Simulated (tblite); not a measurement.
# C6H12AsBO: the cost of one run

The runs use tblite 0.8.0 and PySCF 2.14.0, with density-fitted response routines of our own; the level of theory stands in each step. All values are computed, except where a source is named. Atoms count from 0, in the outputs and in this text.

### Step 1. The starting structure

21 atoms, charge 0, multiplicity 1; geometry from: force field or distance geometry start.

Bonds of the start (Å): C0–B1 1.58, B1–C2 1.59, B1–C3 1.61, C3–As4 1.95, As4–C5 1.93, C5–C6 1.49, C6–O7 1.24, C6–C8 1.49, C8–As4 1.98, C0–H9 1.10, C0–H10 1.11, C0–H11 1.11, C2–H12 1.12, C2–H13 1.11, C2–H14 1.11, C3–H15 1.12, C3–H16 1.12, C5–H17 1.13, C5–H18 1.11, C8–H19 1.10, C8–H20 1.09.

### Step 2. Geometry optimisation with GFN2-xTB

What the job is given:

```
{"job": {"kind": "relax", "xc": "GFN2-xTB", "basis": "xTB"}, "charge": 0, "multiplicity": 1}
C     -2.937300     1.126300     0.464400
B     -1.860800    -0.024900     0.388700
C     -2.176900    -1.362500    -0.414100
C     -0.346600     0.428700     0.679300
As     0.969700    -0.715800    -0.187700
C      2.675100    -0.913800     0.695500
C      3.302500     0.244900    -0.006400
O      4.318100     0.915200     0.244500
C      2.328600     0.368300    -1.125600
H     -3.971400     0.750300     0.373200
H     -2.888500     1.703200     1.412200
H     -2.779800     1.830200    -0.384200
H     -3.077200    -1.841000     0.055300
H     -1.261900    -1.991500    -0.326900
H     -2.373900    -1.124400    -1.485300
H     -0.248800     0.462200     1.795400
H     -0.265100     1.439400     0.212500
H      3.233700    -1.851300     0.399600
H      2.713000    -0.732300     1.793000
H      2.022200     1.419300    -1.210000
H      2.616100    -0.113400    -2.064600
```

Started as:

```bash
$ OMP_NUM_THREADS=1 python probes_run.py task.json out
```

The driver reads the jobs from task.json and runs them one after another.

**Question.** How long does this first job take on 1 thread of Arm Neoverse N1, shared host, and how much memory does it need?

About 3.3 s, with a peak of 0.18 GiB.
